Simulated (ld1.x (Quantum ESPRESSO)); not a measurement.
**Pseudopotential generation for Ti: TM, LDA (PW92)**

Task: generate the file, and judge it by its errors in other configurations, its logarithmic derivatives, its ghosts and its cutoff.

The numbers are computed with ld1.x (Quantum ESPRESSO) 7.5 (LDA (PW92), scalar-relativistic, spin-unpolarised reference atom).

**1. Settings**

Typed settings, in words:

| Property | Result |
| --- | --- |
| element | titanium (Ti, Z = 22) |
| type | norm-conserving Troullier–Martins (Kleinman–Bylander form) |
| frozen core | [Ar] |
| valence charge | 4 |
| reference configuration | 3d2 4s1.5 4p0.5 |
| partial waves | 4s (bound): rc 2.35 bohr; 4p (bound): rc 3.05 bohr; 3d (bound): rc 1.85 bohr |
| local potential | the d channel |
| core correction | a·sin(br)/r model core, default radius (core density twice the valence density) |

The nodes and maxima of the atom's own shells, from an earlier all-electron run, set the scale for the radii.

All-electron outer shells of the reference configuration (LDA (PW92), scalar-relativistic, ld1.x):

```
shell  level (eV)  outermost node (bohr)  outermost maximum (bohr)
   3s      -62.96                   0.40                      0.87
   3p      -39.48                   0.37                      0.90
   3d       -5.10                      –                      0.97
   4s       -5.00                   1.24                      2.85
   4p       -1.87                   1.39                      3.75
```

**2. The generation run**

The input, Ti.in:

```
 &input
   title='Ti', zed=22., rel=1, dft='PW', iswitch=3,
   config='[Ar] 3d2 4s1.5 4p0.5',
   nld=3, rlderiv=3.30, eminld=-2.0, emaxld=5.0, deld=0.02
 /
 &inputp
   pseudotype=2, tm=.true., lloc=2,
   nlcc=.true.,
   file_pseudopw='Ti.UPF', file_wfcaegen='ae.wfc', file_wfcncgen='nc.wfc', file_beta='beta', file_chi='chi'
 /
3
4S  1  0   1.50   0.00  2.35  2.35  0.0
4P  2  1   0.50   0.00  3.05  3.05  0.0
3D  3  2   2.00   0.00  1.85  1.85  0.0
 &test
   configts(1)='3d2 4s1.5 4p0.5'
 /
```

Run with:

```bash
$ ld1.x < Ti.in > Ti.out
```

What the program wrote to Ti.out (without the banner and most projector matrices):

```text
     Program LD1 v.7.5
     --------------------------- All-electron run ----------------------------

     Ti
     scalar relativistic calculation

     atomic number is 22.00
     dft =PW   lsd =0 sic =0 latt =0  beta=0.20 tr2=1.0E-14
     Exchange-correlation= PW
                           (   1   4   0   0   0   0   0)
     mesh =1177 r(mesh) = 100.37945 a.u. xmin = -7.00 dx = 0.01250
     1 Ry =  13.60569312 eV, c = 137.03599908

     n l     nl                  e(Ry)          e(Ha)          e(eV)
     1 0     1S 1( 2.00)      -356.9649      -178.4825     -4856.7553
     2 0     2S 1( 2.00)       -39.4052       -19.7026      -536.1350
     2 1     2P 1( 6.00)       -32.6806       -16.3403      -444.6424
     3 0     3S 1( 2.00)        -4.6272        -2.3136       -62.9562
     3 1     3P 1( 6.00)        -2.9015        -1.4508       -39.4775
     3 2     3D 1( 2.00)        -0.3749        -0.1874        -5.1002
     4 0     4S 1( 1.50)        -0.3677        -0.1838        -5.0026
     4 1     4P 1( 0.50)        -0.1374        -0.0687        -1.8696

     final scf error:  6.1E-15 reached in  39 iterations

     Etot =   -1703.335281 Ry,    -851.667641 Ha,  -23175.057119 eV

     Ekin =    1716.702918 Ry,     858.351459 Ha,   23356.933090 eV
     Encl =   -4052.347879 Ry,   -2026.173939 Ha,  -55135.001663 eV
     Eh   =     712.340666 Ry,     356.170333 Ha,    9691.888504 eV
     Exc  =     -80.030987 Ry,     -40.015494 Ha,   -1088.877050 eV

     normalization and overlap integrals

     s(1S/1S) =  1.000000  <r> =   0.0697  <r2> =    0.0065  r(max) =   0.0455
     s(2S/2S) =  1.000000  <r> =   0.3259  <r2> =    0.1256  r(max) =   0.2682
     s(2P/2P) =  1.000000  <r> =   0.2904  <r2> =    0.1041  r(max) =   0.2196
     s(3S/3S) =  1.000000  <r> =   1.0090  <r2> =    1.1761  r(max) =   0.8685
     s(3P/3P) =  1.000000  <r> =   1.0875  <r2> =    1.3964  r(max) =   0.9016
     s(3D/3D) =  1.000000  <r> =   1.5887  <r2> =    3.4119  r(max) =   0.9719
     s(4S/4S) =  1.000000  <r> =   3.4452  <r2> =   13.6949  r(max) =   2.8475
     s(4P/4P) =  1.000000  <r> =   4.7052  <r2> =   26.0010  r(max) =   3.7489

     ------------------------ End of All-electron run ------------------------

     --------------------- Generating NC pseudopotential ---------------------

      Generating local pot.: lloc=2, matching radius rcloc =   1.8500

      Computing core charge for nlcc:

       r > 1.73 : true rho core
       r < 1.73 : rho core = a sin(br)/r    a=   2.42  b=   1.56

      Integrated core pseudo-charge :   3.47

      Wfc   4S  rcut= 2.361  Using Troullier-Martins method

      Wfc   4P  rcut= 3.031  Using Troullier-Martins method

     ------------------- End of pseudopotential generation -------------------

     [... the all-electron block is printed once more ...]


     Computing logarithmic derivative in   3.28783
     Computing logarithmic derivative in   3.28783
     Computing the partial wave expansion
     R is outside the sphere for l=    0 j= 0.00
     R is outside the sphere for l=    1 j= 0.00
       no projector for channel:   2

     ---------------------- Testing the pseudopotential ----------------------

     Ti
     scalar relativistic calculation

     atomic number is 22.00   valence charge is  4.00
     dft =PW   lsd =0 sic =0 latt =0  beta=0.20 tr2=1.0E-14
     mesh =1177 r(mesh) = 100.37945 xmin = -7.00 dx = 0.01250

     n l     nl             e AE (Ry)        e PS (Ry)    De AE-PS (Ry)
     3 2     3D   1( 2.00)       -0.37486       -0.37486        0.00000
     1 0     4S   1( 1.50)       -0.36768       -0.36768        0.00000
     2 1     4P   1( 0.50)       -0.13741       -0.13741       -0.00000

     eps = 9.9E-15  iter = 16

     Etot =   -1703.335281 Ry,    -851.667641 Ha,  -23175.057119 eV
     Etotps =    -9.603047 Ry,      -4.801523 Ha,    -130.656108 eV

     Ekin =      12.651949 Ry,       6.325975 Ha,     172.138537 eV
     Encl =     -22.914308 Ry,     -11.457154 Ha,    -311.765046 eV
     Ehrt =       5.697637 Ry,       2.848819 Ha,      77.520303 eV
     Ecxc =      -5.628318 Ry,      -2.814159 Ha,     -76.577174 eV
     (Ecc =      -2.846821 Ry,      -1.423411 Ha,     -38.732979 eV)
     Epseu=       0.589994 Ry,       0.294997 Ha,       8.027271 eV

     ---------------------- End of pseudopotential test ----------------------
```

It took 1.6 s on 1 thread of Neoverse-V2, shared host. (Generation and the later configuration tests together.)

All-electron and pseudo partial waves u(r) = r·R(r), from the program's wave files:

| r (bohr) | 4s AE | 4s PS |
| --- | --- | --- |
| 0.152 | 0.1182 | 0.0184 |
| 0.305 | 0.1088 | 0.0375 |
| 0.458 | -0.0894 | 0.0577 |
| 0.610 | -0.2321 | 0.0794 |
| 0.762 | -0.2702 | 0.1034 |
| 0.915 | -0.2253 | 0.1307 |
| 1.068 | -0.1318 | 0.1619 |
| 1.220 | -0.0184 | 0.1980 |
| 1.372 | 0.0977 | 0.2398 |
| 1.525 | 0.2069 | 0.2881 |
| 1.678 | 0.3030 | 0.3417 |
| 1.830 | 0.3835 | 0.3977 |
| 1.982 | 0.4491 | 0.4524 |
| 2.135 | 0.5007 | 0.5010 |
| 2.288 | 0.5392 | 0.5392 |
| 2.440 | 0.5661 | 0.5661 |
| 2.592 | 0.5831 | 0.5831 |
| 2.745 | 0.5918 | 0.5918 |
| 2.898 | 0.5932 | 0.5932 |
| 3.050 | 0.5887 | 0.5887 |
| 3.202 | 0.5794 | 0.5794 |
| 3.355 | 0.5661 | 0.5661 |
| 3.508 | 0.5497 | 0.5497 |
| 3.660 | 0.5311 | 0.5311 |
| 3.812 | 0.5107 | 0.5107 |
| 3.965 | 0.4889 | 0.4889 |

[end of part 1 of 2]
